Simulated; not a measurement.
# TiH3: a trial structure relaxed, part 2 of 4

Aim: relax TiH3 from this start, Li3N type (P6/mmm, No. 191), and see where it ends.

DFT PBE, scalar-relativistic, plane waves, PAW.

**5. Reference for the rattle test (candidate A)**

input.yaml

```yaml
crystal:
  lattice:
    - [3.2374011709, 0.0, 0.0]
    - [-1.6187005855, 2.8036716563, 0.0]
    - [0.0, 0.0, 7.1941363986]
  atoms:
    - { symbol: Ti, position: [1.0, 0.0, 0.0] }
    - { symbol: Ti, position: [1.0, 0.0, 0.5] }
    - { symbol: H, position: [0.0, 0.0, 0.25] }
    - { symbol: H, position: [0.0, 0.0, 0.75] }
    - { symbol: H, position: [0.3333333333, 0.6666666667, 0.5] }
    - { symbol: H, position: [0.3333333333, 0.6666666667, 0.0] }
    - { symbol: H, position: [0.6666666667, 0.3333333333, 0.0] }
    - { symbol: H, position: [0.6666666667, 0.3333333333, 0.5] }
basis:
  ecutwfc: 420
kpoints:
  mp_grid: { grid: [12, 12, 4] }
hamiltonian:
  xc: pbe
scf:
  occupations: { method: gaussian, width: 0.1 }
output:
  forces: true
  stress: true
  eigenvalues: true
```

Run with:

```sh
$ dft run input.yaml --threads 1 --pin off --max-ram 2560MiB --backend cpu --events-out ev --progress --plain --runs-dir out
```

Log, cut to the lines that bear on the results:

```text
[...]
SCF converged after 7 iterations
Free energy (F): -5095.504356 eV
[...]
E sigma→0 (E₀):  -5095.495369 eV
Entropy (-TS):   -0.017975 eV (-2.247 meV/atom)
Fermi energy:    6.929059 eV
[...]
--- Forces (eV/Å), atoms counted from 1 ---
  atom   1  Ti    -0.00000000    -0.00000000     0.00000000
  atom   2  Ti    -0.00000000    -0.00000000     0.00000000
  atom   3  H      0.00000000     0.00000000     0.00000000
[...]
  atom   6  H      0.00000000     0.00000000     0.00000000
  atom   7  H     -0.00000000    -0.00000000     0.00000000
  atom   8  H     -0.00000000    -0.00000000     0.00000000
[...]
--- Stress (GPa, compression-positive) ---
        0.061099      -0.000000      -0.000000
       -0.000000       0.061099       0.000000
       -0.000000       0.000000      -0.114903
  P = ⅓ Tr σ = 0.0024 GPa (0.024 kbar)
--- Band table (eV; the first three rows and the last of 57) ---
[... band rows left out ...]
[...]
```

Run time: 4.3 s. Hardware: 1 thread of Intel Xeon Platinum 8488C (Sapphire Rapids), shared host; peak memory 0.4 GiB.

The cell is 2 times the relaxed one, so that distortions of longer period can show.

(Continued in part 3 of 4.)
